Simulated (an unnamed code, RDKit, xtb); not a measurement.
# C2H8Cl2OSi2: which of the isomers drawn lies lowest?, part 2 of 2

Which of a sample of isomers of C2H8Cl2OSi2 is the most stable in the gas at 298.15 K, and what are its properties? The sample is small against all isomers, and the most stable one of this formula need not be in it.

xtb, the unnamed code and PySCF; isolated molecules.

### Step 6. Ranking at PBE-D3(BJ)/def2-SVP

```
 label     spin  r2SCAN-D4/def2-SVP (kcal/mol)  PBE-D3(BJ)/def2-SVP, relaxed (kcal/mol)     time                                              note
 c436a  singlet                            0.0                                      0.0     32 s                                                  
 c023b  singlet                           34.7                                     34.3     35 s                                                  
c436at  triplet                          138.1                                     62.4  3.5 min  fell apart ([CH3][CH][SiH2][O][SiH][Cl].[ClH] ‡)
```

‡ marks the bonded skeleton alone, with all bonds drawn single: no Lewis structure was assigned that passes a check against the bond lengths.

c436a: Bond lengths: C1–C2 1.522 Å, C2–Cl3 1.834 Å, C2–Si6 1.904 Å, O5–Si6 1.677 Å, Cl4–Si7 2.084 Å, O5–Si7 1.662 Å, C1–H8 1.111 Å, C1–H9 1.108 Å, C1–H10 1.108 Å, C2–H11 1.111 Å, Si6–H12 1.501 Å, Si6–H13 1.503 Å, Si7–H14 1.495 Å, Si7–H15 1.495 Å. Some angles: C1–C2–Cl3 110.5°, C1–C2–Si6 116.0°, Cl3–C2–Si6 105.3°, C2–Si6–O5 110.4°, Si6–O5–Si7 143.9°, Cl4–Si7–O5 110.2°, C1–C2–H11 110.9°, Cl3–C2–H11 105.0°, Si6–C2–H11 108.6°, C2–C1–H8 109.6°.

c023b: Bond lengths: C1–Cl3 1.812 Å, C2–Cl4 1.810 Å, C1–Si6 1.900 Å, O5–Si6 1.667 Å, C2–Si7 1.897 Å, O5–Si7 1.684 Å, C1–H8 1.108 Å, C1–H9 1.109 Å, Si6–H10 1.502 Å, Si6–H11 1.503 Å, Si7–H12 1.498 Å, Si7–H13 1.500 Å, C2–H14 1.107 Å, C2–H15 1.108 Å. Some angles: Cl3–C1–Si6 109.7°, Cl4–C2–Si7 106.5°, C1–Si6–O5 110.2°, Si6–O5–Si7 142.5°, C2–Si7–O5 110.7°, Cl3–C1–H8 107.4°, Cl3–C1–H9 107.7°, Si6–C1–H8 111.8°, Si6–C1–H9 111.8°, Cl4–C2–H14 108.4°.

c436at: Bond lengths: C1–C2 1.491 Å, C2–Si6 1.849 Å, O5–Si6 1.722 Å, Cl4–Si7 2.086 Å, O5–Si7 1.653 Å, C1–H8 1.114 Å, C1–H9 1.116 Å, C1–H10 1.108 Å, C2–H11 1.106 Å, Si6–H12 1.498 Å, Si6–H13 1.503 Å, Cl3–H14 1.378 Å, Si7–H15 1.506 Å. Some angles: C1–C2–Si6 125.4°, C2–Si6–O5 110.6°, Si6–O5–Si7 133.9°, Cl4–Si7–O5 111.8°, C1–C2–H11 115.9°, Si6–C2–H11 118.5°, C2–C1–H8 111.6°, C2–C1–H9 109.8°, C2–C1–H10 113.6°, C2–Si6–H12 112.0°.

### Step 7. Are they minima? Harmonic frequencies

The lowest few in one piece go on as finalists (c436at drops out). In this search the thermal terms come from GFN2-xTB at its own nearest minimum. The first, c436a:

start.xyz reads:

```xyz
15
c436a
C     -1.662390     1.729321     0.172631
C     -1.891657     1.813965    -1.329881
Cl    -0.968974     3.231197    -2.040833
Cl     2.192761     1.615965    -0.306492
O      0.309443     0.053859    -2.179694
Si    -1.341985     0.298648    -2.343498
Si     1.787519     0.813594    -2.186991
H     -2.257005     0.891164     0.593580
H     -1.976994     2.664228     0.678237
H     -0.594321     1.551601     0.405905
H     -2.958757     2.023933    -1.556437
H     -1.693012     0.523304    -3.785517
H     -2.025901    -0.934291    -1.823207
H      1.837475     1.918596    -3.193308
H      2.825077    -0.231741    -2.442416
```

Started as:

```
$ xtb start.xyz --gfn 2 --ohess tight
```

What it wrote (excerpt; [...] marks lines left out):

```text
* xtb version 6.7.1
[...]
          :  # basis functions                  60          :
[...]
          :  # electrons                        44          :
[...]
          :  Hamiltonian                  GFN2-xTB          :
[...]
          :  net charge                          0          :
          :  unpaired electrons                  0          :
[...]
   *** convergence criteria satisfied after 17 iterations ***
[...]
   *** GEOMETRY OPTIMIZATION CONVERGED AFTER 44 ITERATIONS ***
[...]
   *** convergence criteria satisfied after 3 iterations ***
[...]
         ::                     SUMMARY                     ::
         :::::::::::::::::::::::::::::::::::::::::::::::::::::
         :: total energy             -25.149390495688 Eh    ::
         :: gradient norm              0.000079828479 Eh/a0 ::
         :: HOMO-LUMO gap              4.891372832119 eV    ::
         ::.................................................::
         :: SCC energy               -25.321439533405 Eh    ::
         :: -> isotropic ES            0.059897932009 Eh    ::
         :: -> anisotropic ES          0.000325303810 Eh    ::
         :: -> anisotropic XC          0.001268175583 Eh    ::
         :: -> dispersion             -0.014082305426 Eh    ::
         :: repulsion energy           0.172049037716 Eh    ::
         :: add. restraining           0.000000000000 Eh    ::
         :: total charge              -0.000000000000 e     ::
         :::::::::::::::::::::::::::::::::::::::::::::::::::::
[...]
        22        2.0000           -0.3908381             -10.6352 (HOMO)
        23                         -0.2110835              -5.7439 (LUMO)
[...]
molecular dipole:
                 x           y           z       tot (Debye)
 q only:       -0.228      -0.914      -0.382
   full:       -0.436      -0.705      -0.382       2.320
molecular quadrupole (traceless):
[...]
          | TOTAL ENERGY              -25.149390495704 Eh   |
          | TOTAL ENTHALPY            -25.042424104338 Eh   |
          | TOTAL FREE ENERGY         -25.092741774324 Eh   |
          | GRADIENT NORM               0.000079934752 Eh/α |
[...]
```

### Step 8. Thermal terms of the finalists

As xtb prints them, at 298.15 K, with its own treatment of low modes:

```
label                      SMILES     spin  lowest mode (cm⁻¹)  zero-point (kcal/mol)  G − E (kcal/mol)
c436a  C[C@@H](Cl)[SiH2]O[SiH2]Cl  singlet                  11                   59.5              35.5
c023b         ClC[SiH2]O[SiH2]CCl  singlet                  12                   58.1              33.4
```

### Step 9. The final energy

Single points at CCSD(T)/def2-SVP + MP2/def2-TZVPP - MP2/def2-SVP on the refined geometries decide the order.

c436a, CCSD(T)/def2-SVP:

input.yaml reads:

```yaml
crystal:
  periodic: [false, false, false]
  atoms:
    - {symbol: C, position_ang: [-1.662390, 1.729321, 0.172631]}
    - {symbol: C, position_ang: [-1.891657, 1.813965, -1.329881]}
    - {symbol: Cl, position_ang: [-0.968974, 3.231197, -2.040833]}
    - {symbol: Cl, position_ang: [2.192761, 1.615965, -0.306492]}
    - {symbol: O, position_ang: [0.309443, 0.053859, -2.179694]}
    - {symbol: Si, position_ang: [-1.341985, 0.298648, -2.343498]}
    - {symbol: Si, position_ang: [1.787519, 0.813594, -2.186991]}
    - {symbol: H, position_ang: [-2.257005, 0.891164, 0.593580]}
    - {symbol: H, position_ang: [-1.976994, 2.664228, 0.678237]}
    - {symbol: H, position_ang: [-0.594321, 1.551601, 0.405905]}
    - {symbol: H, position_ang: [-2.958757, 2.023933, -1.556437]}
    - {symbol: H, position_ang: [-1.693012, 0.523304, -3.785517]}
    - {symbol: H, position_ang: [-2.025901, -0.934291, -1.823207]}
    - {symbol: H, position_ang: [1.837475, 1.918596, -3.193308]}
    - {symbol: H, position_ang: [2.825077, -0.231741, -2.442416]}
basis:
  gaussian:
    orbitals: def2-SVP
correlation:
  method: ccsd_t
  frozen_orbitals: {Cl: 5, Si: 5, C: 1, H: 0, O: 1}
```

Started as:

```
$ dft run input.yaml --threads 4 --pin off --max-ram 7830MiB --events-out events.jsonl --progress --plain --runs-dir runs
```

What it wrote (excerpt; [...] marks lines left out):

```text
Warning: RAYON_NUM_THREADS=4 ignored (pool sized by the plan → 4); use --threads N
Functional definition: HF
  name "HF"
[...]
1487 factors; integrals over basis functions are off by at most 1.2e-3 eV
[...]
mean field -44944.49754535 eV, -1651.6798203171 hartree, gradient 2.3e-6 eV, S^2 0.000000; 0 other end points of the search recorded, 0 dependent functions left out
23 core orbitals not correlated: weight in the atoms' cores, before any rotation towards them, 1.000 or more for the frozen orbitals, at most 0.000 for the correlated occupied ones
reference -44944.49754535 eV, -1651.6798203171 hartree; 22, 22 occupied and 109, 109 virtual orbitals, 1487 factors
second order -25.23042640 eV of doubles, -0.00000000 eV of singles
cycle   1  -26.60840177 eV  change    -1.4e0 eV  update   1.1e-1
[...]
cycle   8  -27.43922675 eV  change    2.4e-6 eV  update   3.9e-5
perturbative correction -0.71652183 eV, -0.0263316914 hartree
Total energy: -44972.65329392 eV, -1652.7145249925 hartree
```

It took 36 s on 4 threads of Arm Neoverse V1, shared host; peak memory 1.3 GiB.

### Step 10. c436a at MP2/def2-TZVPP

input.yaml: that of step 9 with these lines changed.

```diff
@@ -19,6 +19,4 @@
 basis:
-  gaussian:
-    orbitals: def2-SVP
-correlation:
-  method: ccsd_t
-  frozen_orbitals: {Cl: 5, Si: 5, C: 1, H: 0, O: 1}
+  gaussian: {orbitals: def2-TZVPP}
+total_charge: 0
+correlation: {method: mp2, frozen_orbitals: {Cl: 5, Si: 5, C: 1, H: 0, O: 1}}
```

Started as:

```
$ dft run input.yaml --threads 4 --pin off --max-ram 7830MiB --events-out events.jsonl --progress --plain --runs-dir runs
```

What it wrote:

```text
Warning: RAYON_NUM_THREADS=4 ignored (pool sized by the plan → 4); use --threads N
[... 2 set-up lines as earlier in the session ...]
  exchange = exact_x
  correlation = 0
2174 factors; integrals over basis functions are off by at most 1.1e-3 eV
mean field evaluation 1: about -44958.6832 eV, gradient 4.4e1 eV
mean field evaluation 2: about -44959.1257 eV, gradient 4.4e1 eV
mean field evaluation 4: about -44963.7515 eV, gradient 5.4e0 eV
mean field evaluation 8: about -44963.8510 eV, gradient 2.9e-1 eV
mean field -44963.85137604 eV, -1652.3910604764 hartree, gradient 4.6e-6 eV, S^2 0.000000; 0 other end points of the search recorded, 0 dependent functions left out
23 core orbitals not correlated: weight in the atoms' cores, before any rotation towards them, 1.000 or more for the frozen orbitals, at most 0.000 for the correlated occupied ones
reference -44963.85137604 eV, -1652.3910604764 hartree; 22, 22 occupied and 328, 328 virtual orbitals, 2174 factors
second order -32.80739082 eV of doubles, -0.00000000 eV of singles
Total energy: -44996.65876686 eV, -1653.5967098514 hartree
```

It took 14 s on 4 threads of Arm Neoverse V1, shared host; peak memory 1.5 GiB.

### Step 11. c023b at CCSD(T)/def2-SVP

input.yaml reads:

```yaml
crystal:
  periodic: [false, false, false]
  atoms:
    - {symbol: C, position_ang: [1.839180, -0.312662, -2.595591]}
    - {symbol: C, position_ang: [-0.416666, 1.829378, 0.719556]}
    - {symbol: Cl, position_ang: [2.532476, 0.867330, -1.407578]}
    - {symbol: Cl, position_ang: [-0.682959, 3.516168, 1.319462]}
    - {symbol: O, position_ang: [-0.898732, 0.241485, -1.717376]}
    - {symbol: Si, position_ang: [0.194923, -0.997303, -1.935159]}
    - {symbol: Si, position_ang: [-1.056350, 1.785933, -1.065436]}
    - {symbol: H, position_ang: [1.705351, 0.224216, -3.555989]}
    - {symbol: H, position_ang: [2.587996, -1.115981, -2.750199]}
    - {symbol: H, position_ang: [-0.366529, -1.953149, -2.948926]}
    - {symbol: H, position_ang: [0.462900, -1.705119, -0.636349]}
    - {symbol: H, position_ang: [-2.518045, 2.114516, -1.063576]}
    - {symbol: H, position_ang: [-0.294611, 2.783607, -1.886490]}
    - {symbol: H, position_ang: [0.666277, 1.605042, 0.777312]}
    - {symbol: H, position_ang: [-0.961591, 1.133890, 1.388086]}
basis:
  gaussian:
    orbitals: def2-SVP
correlation:
  method: ccsd_t
  frozen_orbitals: {Cl: 5, Si: 5, C: 1, H: 0, O: 1}
```

Started as:

```
$ dft run input.yaml --threads 4 --pin off --max-ram 7830MiB --events-out events.jsonl --progress --plain --runs-dir runs
```

What it wrote (excerpt; [...] marks lines left out):

```text
Warning: RAYON_NUM_THREADS=4 ignored (pool sized by the plan → 4); use --threads N
[... 2 set-up lines as earlier in the session ...]
[...]
1484 factors; integrals over basis functions are off by at most 1.3e-3 eV
[...]
mean field -44942.93301491 eV, -1651.6223248837 hartree, gradient 2.4e-6 eV, S^2 0.000000; 0 other end points of the search recorded, 0 dependent functions left out
23 core orbitals not correlated: weight in the atoms' cores, before any rotation towards them, 1.000 or more for the frozen orbitals, at most 0.000 for the correlated occupied ones
reference -44942.93301491 eV, -1651.6223248837 hartree; 22, 22 occupied and 109, 109 virtual orbitals, 1484 factors
second order -25.15791286 eV of doubles, -0.00000000 eV of singles
cycle   1  -26.57305793 eV  change    -1.4e0 eV  update   1.2e-1
[...]
cycle   8  -27.42591889 eV  change    2.5e-5 eV  update   4.0e-5
perturbative correction -0.71565085 eV, -0.0262996835 hartree
Total energy: -44971.07458465 eV, -1652.6565084966 hartree
```

Wall time 35 s (4 threads of Arm Neoverse V1, shared host); peak memory 1.3 GiB.

### Step 12. Free energies and the winner

Energies in kcal/mol from c436a; G adds the thermal terms to the CCSD(T)/def2-SVP + MP2/def2-TZVPP - MP2/def2-SVP energy. The columns left of the relaxed level are at the tight-binding geometries.

```
label                      SMILES     spin  GFN2-xTB  HF/STO-3G  r2SCAN-D4/def2-SVP  PBE-D3(BJ)/def2-SVP  HF/def2-SVP  MP2/def2-SVP  CCSD(T)/def2-SVP + MP2/def2-TZVPP - MP2/def2-SVP     G  share at equilibrium     T1
c436a  C[C@@H](Cl)[SiH2]O[SiH2]Cl  singlet       0.0        0.0                 0.0                  0.0          0.0           0.0                                               0.0   0.0               100.0 %  0.010
c023b         ClC[SiH2]O[SiH2]CCl  singlet      40.7       31.2                34.7                 34.3         36.1          37.8                                              33.9  31.8               < 0.1 %  0.010
```

Lowest found: c436a, `C[C@@H](Cl)[SiH2]O[SiH2]Cl`, a singlet. Bond lengths: C1–C2 1.522 Å, C2–Cl3 1.834 Å, C2–Si6 1.904 Å, O5–Si6 1.677 Å, Cl4–Si7 2.084 Å, O5–Si7 1.662 Å, C1–H8 1.111 Å, C1–H9 1.108 Å, C1–H10 1.108 Å, C2–H11 1.111 Å, Si6–H12 1.501 Å, Si6–H13 1.503 Å, Si7–H14 1.495 Å, Si7–H15 1.495 Å. Some angles: C1–C2–Cl3 110.5°, C1–C2–Si6 116.0°, Cl3–C2–Si6 105.3°, C2–Si6–O5 110.4°, Si6–O5–Si7 143.9°, Cl4–Si7–O5 110.2°, C1–C2–H11 110.9°, Cl3–C2–H11 105.0°, Si6–C2–H11 108.6°, C2–C1–H8 109.6°.

```xyz
15

C    -1.6624    1.7293    0.1726
C    -1.8917    1.8140   -1.3299
Cl   -0.9690    3.2312   -2.0408
Cl    2.1928    1.6160   -0.3065
O     0.3094    0.0539   -2.1797
Si   -1.3420    0.2986   -2.3435
Si    1.7875    0.8136   -2.1870
H    -2.2570    0.8912    0.5936
H    -1.9770    2.6642    0.6782
H    -0.5943    1.5516    0.4059
H    -2.9588    2.0239   -1.5564
H    -1.6930    0.5233   -3.7855
H    -2.0259   -0.9343   -1.8232
H     1.8375    1.9186   -3.1933
H     2.8251   -0.2317   -2.4424
```

### Step 13. What came out

This closing draws on all 2 parts.

```
                                 quantity                                                                    value
                   lowest structure found                                      C[C@@H](Cl)[SiH2]O[SiH2]Cl, singlet
                            next finalist                  ClC[SiH2]O[SiH2]CCl, singlet, 31.8 kcal/mol higher in G
share at equilibrium, among the finalists                                                                  100.0 %
                                   funnel  20 starts, 20 minima at GFN2-xTB, 6 screening runs, 3 relaxed, 2 ranked
```

In words: `C[C@@H](Cl)[SiH2]O[SiH2]Cl` comes out lowest. The margin of 31.8 kcal/mol over the next finalist is beyond the usual error of the last level; it says nothing of structures that weren't ranked. GFN2-xTB, HF/STO-3G, r2SCAN-D4/def2-SVP, PBE-D3(BJ)/def2-SVP, HF/def2-SVP and MP2/def2-SVP already put its bonding pattern lowest among the structures in one piece. 2 minima inside the window were never screened. The search is not exhaustive (a finite list of starts, one conformer a finalist), so a lower isomer can't be ruled out. Only 5 drawn patterns were tried, so whole families of isomers are missing, and the result ranks this sample alone.
